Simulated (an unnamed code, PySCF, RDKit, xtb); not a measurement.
# CH4AlF3O: ranking a sample of isomers, part 2 of 2

Which of a sample of isomers of CH4AlF3O is the most stable in the gas at 298.15 K, and what are its properties? The sample is small against all isomers, and the most stable one of this formula need not be in it. One structure proposed beforehand is put among the starts (marked given), to see whether the search confirms or beats it.

xtb, the unnamed code and PySCF; isolated molecules. Earlier steps stand in the parts before.

## 11. c612b at CCSD(T)/def2-SVP

input.yaml

```yaml
crystal:
  periodic: [false, false, false]
  atoms:
    - {symbol: C, position_ang: [0.487812, 1.847615, 0.100494]}
    - {symbol: Al, position_ang: [-0.854502, 1.734915, 1.589585]}
    - {symbol: F, position_ang: [0.249731, 0.829223, 2.571062]}
    - {symbol: F, position_ang: [-1.734339, 2.962863, 2.271152]}
    - {symbol: F, position_ang: [-1.678474, 0.429279, 0.802618]}
    - {symbol: O, position_ang: [0.736495, 0.324608, 0.173724]}
    - {symbol: H, position_ang: [-0.212449, -0.012670, 0.140922]}
    - {symbol: H, position_ang: [0.901097, 0.218257, 1.162113]}
    - {symbol: H, position_ang: [1.485006, 2.282207, 0.249538]}
    - {symbol: H, position_ang: [0.185763, 2.012773, -0.942084]}
basis:
  gaussian:
    orbitals: def2-SVP
correlation:
  method: ccsd_t
  frozen_orbitals: {F: 1, H: 0, C: 1, Al: 5, O: 1}
```

Launch:

```
$ dft run input.yaml --threads 2 --pin off --max-ram 5220MiB --events-out events.jsonl --progress --plain --runs-dir runs
```

The log of the run, cut to the lines that bear on the results:

```text
Warning: RAYON_NUM_THREADS=2 ignored (pool sized by the plan → 2); use --threads N
Functional definition: HF
  name "HF"
[...]
1021 factors; integrals over basis functions are off by at most 1.2e-3 eV
[...]
mean field -17825.21733749 eV, -655.0646547864 hartree, gradient 9.2e-7 eV, S^2 0.000000; 0 other end points of the search recorded, 0 dependent functions left out
10 core orbitals not correlated: weight in the atoms' cores, before any rotation towards them, 1.000 or more for the frozen orbitals, at most 0.000 for the correlated occupied ones
reference -17825.21733749 eV, -655.0646547864 hartree; 19, 19 occupied and 79, 79 virtual orbitals, 1021 factors
second order -26.37775385 eV of doubles, -0.00000000 eV of singles
cycle   1  -26.45726256 eV  change   -8.0e-2 eV  update   1.1e-1
[...]
cycle   9  -27.12726243 eV  change   -1.1e-5 eV  update   2.3e-5
perturbative correction -0.49202088 eV, -0.0180814337 hartree
Total energy: -17852.83662080 eV, -656.0796447270 hartree
```

It took 16 s on 2 threads of Arm Neoverse V1, shared host; peak memory 0.55 GiB.

## 12. Free energies and the winner

Energies in kcal/mol from c642a; G adds the thermal terms to the CCSD(T)/def2-SVP + MP2/def2-TZVPP - MP2/def2-SVP energy. The columns left of the relaxed level are at the tight-binding geometries.

```tsv
label	SMILES	spin	GFN2-xTB	HF/STO-3G	r2SCAN-D4/def2-SVP	PBE0-D4/def2-SVP	HF/def2-SVP	MP2/def2-SVP	CCSD(T)/def2-SVP + MP2/def2-TZVPP - MP2/def2-SVP	G	share at equilibrium	T1
c642a	C[OH+][Al-]([F])([F])[F]	singlet	0.0	0.0	0.0	0.0	0.0	0.0	0.0	0.0	100.0 %	0.011
c612b	[OH2+][CH2][Al-]([F])([F])[F]	singlet	48.8	66.1	44.6	42.9	57.3	48.8	48.7	50.7	< 0.1 %	0.012
c423b	FC[OH+][AlH-]([F])[F]	singlet	40.4	37.1	58.1	54.3	57.7	60.8	61.1	59.4	< 0.1 %	0.011
```

Lowest found: c642a, `C[OH+][Al-]([F])([F])[F]`, a singlet of point group C1. Bond lengths: Al2–F3 1.660 Å, Al2–F4 1.670 Å, Al2–F5 1.667 Å, C1–O6 1.432 Å, Al2–O6 1.926 Å, C1–H7 1.099 Å, C1–H8 1.098 Å, C1–H9 1.095 Å, O6–H10 0.968 Å. Some angles: F3–Al2–F4 117.7°, F3–Al2–F5 116.5°, F3–Al2–O6 106.7°, F4–Al2–F5 117.9°, F4–Al2–O6 93.4°, F5–Al2–O6 98.3°, C1–O6–Al2 122.3°, C1–O6–H10 112.2°, Al2–O6–H10 107.9°, O6–C1–H7 110.8°.

```xyz
10

C     0.3470   -1.1025    0.8233
Al   -0.6098    1.2316   -0.7085
F    -2.0257    0.9004   -1.5085
F     0.6481    1.8812   -1.5949
F    -0.7476    1.6768    0.8925
O     0.2891   -0.4519   -0.4516
H     0.9584   -0.5235    1.5287
H     0.7445   -2.1179    0.6946
H    -0.6805   -1.1543    1.1994
H     1.1595   -0.3910   -0.8719
```

## 13. Density, orbitals and dipole (PBE0/def2-SVPD)

input.yaml

```yaml
crystal:
  periodic: [false, false, false]
  atoms:
    - {symbol: C, position_ang: [0.346973, -1.102543, 0.823272]}
    - {symbol: Al, position_ang: [-0.609812, 1.231627, -0.708479]}
    - {symbol: F, position_ang: [-2.025674, 0.900362, -1.508521]}
    - {symbol: F, position_ang: [0.648138, 1.881208, -1.594949]}
    - {symbol: F, position_ang: [-0.747614, 1.676800, 0.892548]}
    - {symbol: O, position_ang: [0.289124, -0.451914, -0.451557]}
    - {symbol: H, position_ang: [0.958435, -0.523495, 1.528666]}
    - {symbol: H, position_ang: [0.744513, -2.117870, 0.694566]}
    - {symbol: H, position_ang: [-0.680467, -1.154297, 1.199356]}
    - {symbol: H, position_ang: [1.159483, -0.390977, -0.871902]}
basis:
  gaussian: {orbitals: def2-SVPD}
magnetization: {spin_polarized: false}
hamiltonian: {xc: pbe0}
output: {forces: true, orbitals: {seedname: orbitals}}
```

Launch:

```
$ dft run input.yaml --threads 2 --pin off --max-ram 5220MiB --events-out events.jsonl --progress --plain --runs-dir runs
```

The log of the run, cut to the lines that bear on the results:

```text
Warning: RAYON_NUM_THREADS=2 ignored (pool sized by the plan → 2); use --threads N
Functional definition: PBE0
  name "PBE0"
[...]
1410 factors; their error is unknown
[...]
mean field -17879.59736548 eV, -657.0630839551 hartree, gradient 3.1e-5 eV, S^2 0.000000; 0 other end points of the search recorded, 0 dependent functions left out
[...]
reference -17879.59740174 eV, -657.0630852877 hartree; 29, 29 occupied and 139, 139 virtual orbitals, 1410 factors
Total energy: -17879.59740174 eV, -657.0630852877 hartree
Atom 0 at     0.346973    -1.102543     0.823272 Å, force    -0.030147    -0.177843     0.199776 eV/Å
Atom 1 at    -0.609812     1.231627    -0.708479 Å, force     0.054956    -0.138394     0.053833 eV/Å
Atom 2 at    -2.025674     0.900362    -1.508521 Å, force    -0.269075    -0.082505    -0.153452 eV/Å
Atom 3 at     0.648138     1.881208    -1.594949 Å, force     0.243461     0.140178    -0.203337 eV/Å
Atom 4 at    -0.747614     1.676800     0.892548 Å, force    -0.050644     0.127111     0.311551 eV/Å
Atom 5 at     0.289124    -0.451914    -0.451557 Å, force     0.141467     0.116993    -0.138904 eV/Å
Atom 6 at     0.958435    -0.523495     1.528666 Å, force    -0.025234    -0.007710    -0.065726 eV/Å
Atom 7 at     0.744513    -2.117870     0.694566 Å, force    -0.012903     0.067591    -0.021726 eV/Å
Atom 8 at    -0.680467    -1.154297     1.199356 Å, force     0.045464     0.008592    -0.028525 eV/Å
Atom 9 at     1.159483    -0.390977    -0.871902 Å, force    -0.097345    -0.054013     0.046509 eV/Å
Dipole moment:     0.659963    -0.953415     0.376469 e Å
```

It took 6 s on 2 threads of Arm Neoverse V1, shared host.

## 14. Frequencies after a tight-binding relaxation (GFN2-xTB)

start.xyz

```xyz
10
c642a
C      0.346973    -1.102543     0.823272
Al    -0.609812     1.231627    -0.708479
F     -2.025674     0.900362    -1.508521
F      0.648138     1.881208    -1.594949
F     -0.747614     1.676800     0.892548
O      0.289124    -0.451914    -0.451557
H      0.958435    -0.523495     1.528666
H      0.744513    -2.117870     0.694566
H     -0.680467    -1.154297     1.199356
H      1.159483    -0.390977    -0.871902
```

Launch:

```
$ xtb start.xyz --gfn 2 --ohess tight
```

The log of the run, cut to the lines that bear on the results:

```text
* xtb version 6.7.1
[...]
          :  # basis functions                  34          :
[...]
          :  # electrons                        38          :
[...]
          :  Hamiltonian                  GFN2-xTB          :
[...]
          :  net charge                          0          :
          :  unpaired electrons                  0          :
[...]
   *** convergence criteria satisfied after 11 iterations ***
[...]
   *** GEOMETRY OPTIMIZATION CONVERGED AFTER 18 ITERATIONS ***
[...]
   *** convergence criteria satisfied after 3 iterations ***
[...]
         ::                     SUMMARY                     ::
         :::::::::::::::::::::::::::::::::::::::::::::::::::::
         :: total energy             -23.787677020305 Eh    ::
         :: gradient norm              0.000324447431 Eh/a0 ::
         :: HOMO-LUMO gap              9.255053439763 eV    ::
         ::.................................................::
         :: SCC energy               -23.904681324756 Eh    ::
         :: -> isotropic ES            0.117868769028 Eh    ::
         :: -> anisotropic ES          0.006058251075 Eh    ::
         :: -> anisotropic XC         -0.000462139223 Eh    ::
         :: -> dispersion             -0.004229940392 Eh    ::
         :: repulsion energy           0.117004304451 Eh    ::
         :: add. restraining           0.000000000000 Eh    ::
         :: total charge              -0.000000000000 e     ::
         :::::::::::::::::::::::::::::::::::::::::::::::::::::
[...]
        19        2.0000           -0.4699166             -12.7871 (HOMO)
        20                         -0.1297997              -3.5320 (LUMO)
[...]
molecular dipole:
                 x           y           z       tot (Debye)
 q only:        1.367      -1.933       0.846
   full:        1.591      -1.995       0.774       6.777
molecular quadrupole (traceless):
[...]
          | TOTAL ENERGY              -23.787677020305 Eh   |
          | TOTAL ENTHALPY            -23.719218201333 Eh   |
          | TOTAL FREE ENERGY         -23.763409759189 Eh   |
          | GRADIENT NORM               0.000324443402 Eh/α |
[...]
```

## 15. Electronic excitations (TD-CAM-B3LYP/def2-SVPD)

An in-house driver calls PySCF's response routines at TD-CAM-B3LYP/def2-SVPD; it has no typed input.

The log of the run:

```text
coarse grid: 9536 points
cycle   1  E = -657.2307577046  dE =  2.368e-01  |g| = 9.754e-01  |ddm| = 3.782e+00
cycle   2  E = -657.1459638549  dE =  8.479e-02  |g| = 1.285e+00  |ddm| = 1.922e+00
cycle   3  E = -657.3993711204  dE = -2.534e-01  |g| = 4.923e-02  |ddm| = 9.270e-01
cycle   4  E = -657.3996684668  dE = -2.973e-04  |g| = 3.205e-02  |ddm| = 8.440e-02
cycle   5  E = -657.3998389829  dE = -1.705e-04  |g| = 8.045e-03  |ddm| = 3.086e-02
cycle   6  E = -657.3998511952  dE = -1.221e-05  |g| = 7.063e-04  |ddm| = 7.245e-03
cycle   7  E = -657.3998513368  dE = -1.415e-07  |g| = 3.536e-04  |ddm| = 1.505e-03
final grid: 90608 points
cycle   8  E = -657.4927746173  dE = -2.475e-05  |g| = 3.244e-03  |ddm| = 3.132e-02
cycle   9  E = -657.4927745461  dE =  7.120e-08  |g| = 3.570e-03  |ddm| = 6.066e-03
cycle  10  E = -657.4927766532  dE = -2.107e-06  |g| = 3.584e-04  |ddm| = 2.606e-03
cycle  11  E = -657.4927766738  dE = -2.057e-08  |g| = 1.477e-04  |ddm| = 4.666e-04
cycle  12  E = -657.4927766785  dE = -4.733e-09  |g| = 2.475e-05  |ddm| = 1.859e-04
cycle  13  E = -657.4927766786  dE = -1.114e-10  |g| = 1.203e-05  |ddm| = 3.759e-05
converged SCF energy = -657.4927766786

Static polarisability (au): isotropic 39.034, principal 36.520 38.188 42.393

Singlet excitations
state   eV       nm        f      main configurations
  1   8.4885    146.1   0.00221   H->L 0.81
  2   9.1802    135.1   0.00042   H-1->L 0.76
  3   9.5716    129.5   0.00789   H-2->L 0.61
  4   9.5835    129.4   0.01384   H-3->L 0.59, H-6->L 0.13, H-2->L 0.12
  5   9.8520    125.8   0.05992   H-5->L 0.72
  6   9.9000    125.2   0.08503   H-4->L 0.55, H-6->L 0.15
  7   9.9646    124.4   0.10009   H-6->L 0.44, H-4->L 0.21, H-3->L 0.12
  8  10.0548    123.3   0.04976   H->L+1 0.71

Triplet excitations (Tamm-Dancoff, eV): 8.1026 9.0075 9.3370
```

The roots found:

```tsv
excited state	energy (eV)	strength
1	8.489	0.0022
2	9.180	0.0004
3	9.572	0.0079
4	9.584	0.0138
5	9.852	0.0599
6	9.900	0.0850
7	9.965	0.1001
8	10.055	0.0498
```

## 16. NMR shieldings (GIAO PBE0/pcSseg-1)

An in-house driver calls PySCF's response routines at GIAO PBE0/pcSseg-1; it has no typed input.

The log of the run:

```text
coarse grid: 9536 points
cycle   1  E = -657.1482358444  dE =  3.005e-01  |g| = 1.048e+00  |ddm| = 2.691e+00
cycle   2  E = -656.9798858071  dE =  1.684e-01  |g| = 1.536e+00  |ddm| = 1.331e+00
cycle   3  E = -657.3204925183  dE = -3.406e-01  |g| = 5.378e-02  |ddm| = 7.907e-01
cycle   4  E = -657.3207515740  dE = -2.591e-04  |g| = 3.794e-02  |ddm| = 4.522e-02
cycle   5  E = -657.3209767099  dE = -2.251e-04  |g| = 6.421e-03  |ddm| = 2.000e-02
cycle   6  E = -657.3209836983  dE = -6.988e-06  |g| = 1.252e-03  |ddm| = 3.750e-03
final grid: 90608 points
cycle   7  E = -657.3829562998  dE = -4.064e-05  |g| = 6.520e-03  |ddm| = 1.280e-02
cycle   8  E = -657.3829510600  dE =  5.240e-06  |g| = 8.565e-03  |ddm| = 6.886e-03
cycle   9  E = -657.3829638169  dE = -1.276e-05  |g| = 6.219e-04  |ddm| = 3.971e-03
cycle  10  E = -657.3829638824  dE = -6.547e-08  |g| = 2.070e-04  |ddm| = 4.613e-04
cycle  11  E = -657.3829638908  dE = -8.470e-09  |g| = 4.344e-05  |ddm| = 1.341e-04
cycle  12  E = -657.3829638910  dE = -1.930e-10  |g| = 2.055e-05  |ddm| = 2.808e-05
converged SCF energy = -657.3829638910

GIAO shielding tensors (ppm)
atom      isotropic    diamagn.    paramagn.     s11        s22        s33       span
  0 C      128.094     244.290    -116.196     96.871    105.581    181.829     84.957
  1 Al     518.640     793.132    -274.492    454.524    543.511    557.886    103.362
  2 F      382.613     469.597     -86.984    343.517    349.429    454.893    111.377
  3 F      382.719     470.406     -87.687    338.001    349.540    460.614    122.613
  4 F      388.040     470.301     -82.260    337.786    373.072    453.262    115.475
  5 O      316.487     394.334     -77.847    269.790    305.338    374.335    104.544
  6 H       27.295      28.633      -1.338     23.287     25.303     33.296     10.009
  7 H       27.479      27.558      -0.080     23.301     25.209     33.926     10.625
  8 H       27.299      28.615      -1.316     23.633     25.356     32.909      9.277
  9 H       29.110      31.999      -2.889     18.740     26.512     42.078     23.338
```

Isotropic shieldings, averaged over atoms that the bond graph makes equivalent (absolute, not shifts):

```tsv
atoms	shielding (ppm)
C1	128.1
Al2	518.6
F3, F4, F5	384.5
O6	316.5
H7, H8, H9	27.36
H10	29.11
```

## 17. The cation at the same geometry (PBE0/def2-SVPD)

Edit input.yaml of step 13 so:

```diff
@@ -15,4 +15,4 @@
   gaussian: {orbitals: def2-SVPD}
-magnetization: {spin_polarized: false}
+total_charge: 1
+magnetization: {spin_polarized: true, initial_magnetization: 1}
 hamiltonian: {xc: pbe0}
-output: {forces: true, orbitals: {seedname: orbitals}}
```

Launch:

```
$ dft run input.yaml --threads 2 --pin off --max-ram 5220MiB --events-out events.jsonl --progress --plain --runs-dir runs
```

The log of the run:

```text
Warning: RAYON_NUM_THREADS=2 ignored (pool sized by the plan → 2); use --threads N
Functional definition: PBE0
  name "PBE0"
  parameter a = 0.25
  parameter kappa = 0.804
  parameter beta = 0.06672455060314922
  exchange = (1 - a)*pbe_x(kappa = kappa, mu = beta*pi^2/3) + a*exact_x
  correlation = pbe_c(beta = beta)
1410 factors; their error is unknown
mean field evaluation 1: about -17851.1956 eV, gradient 6.8e1 eV
mean field evaluation 2: about -17815.7190 eV, gradient 1.2e2 eV
mean field evaluation 4: about -17862.6451 eV, gradient 3.0e1 eV
mean field evaluation 8: about -17866.6608 eV, gradient 2.6e0 eV
mean field evaluation 16: about -17866.8043 eV, gradient 1.1e-1 eV
mean field evaluation 32: about -17866.8051 eV, gradient 2.3e-4 eV
mean field evaluation 64: about -17866.7370 eV, gradient 3.4e0 eV
mean field -17866.80506981 eV, -656.5929757599 hartree, gradient 1.1e-5 eV, S^2 0.755340; 6 other end points of the search recorded, 0 dependent functions left out
reference -17866.80511120 eV, -656.5929772810 hartree; 29, 28 occupied and 139, 140 virtual orbitals, 1410 factors
Total energy: -17866.80511120 eV, -656.5929772810 hartree
```

Run time: 33 s. Hardware: 2 threads of Arm Neoverse V1, shared host; peak memory 0.84 GiB.

Difference from the parent: 12.79 eV.

## 18. The anion at the same geometry (PBE0/def2-SVPD)

Edit input.yaml of step 17 so:

```diff
@@ -15,4 +15,5 @@
   gaussian: {orbitals: def2-SVPD}
-total_charge: 1
+total_charge: -1
 magnetization: {spin_polarized: true, initial_magnetization: 1}
-hamiltonian: {xc: pbe0}
+hamiltonian: {xc: {name: PBE0}}
+scf: {lower_state_search: "off"}
```

Launch:

```
$ dft run input.yaml --threads 2 --pin off --max-ram 5220MiB --events-out events.jsonl --progress --plain --runs-dir runs
```

The log of the run, cut to the lines that bear on the results:

```text
Warning: RAYON_NUM_THREADS=2 ignored (pool sized by the plan → 2); use --threads N
Functional definition: PBE0
  name "PBE0"
[...]
1410 factors; their error is unknown
[...]
mean field -17879.08212465 eV, -657.0441492038 hartree, gradient 8.1e-6 eV, S^2 0.750308; 0 other end points of the search recorded, 0 dependent functions left out
reference -17879.08216273 eV, -657.0441506031 hartree; 30, 29 occupied and 138, 139 virtual orbitals, 1410 factors
Total energy: -17879.08216273 eV, -657.0441506031 hartree
Checks for a lower state left out: stability, starts, cluster_reference, orbital_swaps, neighbouring_geometries, increment
```

Wall time 6 s (2 threads of Arm Neoverse V1, shared host); peak memory 0.51 GiB.

Parent less the species with the added electron: -0.52 eV. The extra electron isn't bound at this geometry, so the number measures the basis, not the molecule.

## 19. The triplet at the same geometry (PBE0/def2-SVPD)

Edit input.yaml of step 18 so:

```diff
@@ -14,6 +14,9 @@
 basis:
-  gaussian: {orbitals: def2-SVPD}
-total_charge: -1
-magnetization: {spin_polarized: true, initial_magnetization: 1}
-hamiltonian: {xc: {name: PBE0}}
-scf: {lower_state_search: "off"}
+  gaussian:
+    orbitals: def2-SVPD
+total_charge: 0
+hamiltonian:
+  xc: pbe0
+magnetization:
+  spin_polarized: true
+  initial_magnetization: 2
```

Launch:

```
$ dft run input.yaml --threads 2 --pin off --max-ram 5220MiB --events-out events.jsonl --progress --plain --runs-dir runs
```

The log of the run:

```text
Warning: RAYON_NUM_THREADS=2 ignored (pool sized by the plan → 2); use --threads N
Functional definition: PBE0
  name "PBE0"
  parameter a = 0.25
  parameter kappa = 0.804
  parameter beta = 0.06672455060314922
  exchange = (1 - a)*pbe_x(kappa = kappa, mu = beta*pi^2/3) + a*exact_x
  correlation = pbe_c(beta = beta)
1410 factors; their error is unknown
mean field evaluation 1: about -17863.4765 eV, gradient 4.6e1 eV
mean field evaluation 2: about -17841.2724 eV, gradient 9.2e1 eV
mean field evaluation 4: about -17871.1942 eV, gradient 4.4e0 eV
mean field evaluation 8: about -17871.3627 eV, gradient 3.7e-1 eV
mean field evaluation 16: about -17871.4722 eV, gradient 3.7e-3 eV
mean field evaluation 32: about -17871.2708 eV, gradient 1.2e0 eV
mean field -17871.47219249 eV, -656.7644893550 hartree, gradient 2.0e-5 eV, S^2 2.004628; 7 other end points of the search recorded, 0 dependent functions left out
reference -17871.47224872 eV, -656.7644914216 hartree; 30, 28 occupied and 138, 140 virtual orbitals, 1410 factors
Total energy: -17871.47224872 eV, -656.7644914216 hartree
```

Wall time 18 s (2 threads of Arm Neoverse V1, shared host); peak memory 0.58 GiB.

It lies 8.13 eV above the singlet.

## 20. Outcome

This closing draws on all 2 parts.

| quantity | value |
| --- | --- |
| lowest structure found | C[OH+][Al-]([F])([F])[F], singlet, C1 |
| next finalist | [OH2+][CH2][Al-]([F])([F])[F], singlet, 50.7 kcal/mol higher in G |
| share at equilibrium, among the finalists | 100.0 % |
| funnel | 22 starts, 18 minima at GFN2-xTB, 7 screening runs, 3 relaxed, 3 ranked |
| harmonic wavenumbers, lowest and highest (PBE0-D4/def2-SVP) | 45 and 3829 cm⁻¹ |
| rotational constants, same geometry | 0.1085, 0.0683, 0.0651 cm⁻¹ |
| dipole moment (PBE0/def2-SVPD) | 5.86 D |
| HOMO energy (PBE0/def2-SVPD) | -10.65 eV |
| LUMO energy (PBE0/def2-SVPD) | -0.72 eV |
| HOMO–LUMO gap (PBE0/def2-SVPD) | 9.93 eV |
| lowest excitation (TD-CAM-B3LYP/def2-SVPD) | 8.49 eV (f = 0.002) |
| strongest of the states computed, same level | 9.96 eV (f = 0.100) |
| lowest triplet excitation, same level, Tamm-Dancoff | 8.10 eV |
| vertical ionisation energy | 12.79 eV |
| vertical electron affinity | -0.52 eV (unbound: the value depends on the basis) |
| vertical triplet less singlet | +8.13 eV |

The lowest structure found is `C[OH+][Al-]([F])([F])[F]`. Among the finalists first place is clear (50.7 kcal/mol); structures outside the list aren't covered. GFN2-xTB, HF/STO-3G, r2SCAN-D4/def2-SVP, PBE0-D4/def2-SVP, HF/def2-SVP and MP2/def2-SVP already put its bonding pattern lowest among the structures in one piece. The structure proposed beforehand is the winner. Lowest found is not proven lowest: the search is finite, and each finalist counts with one conformer. Only 10 drawn patterns were tried, so whole families of isomers are missing, and the result ranks this sample alone.
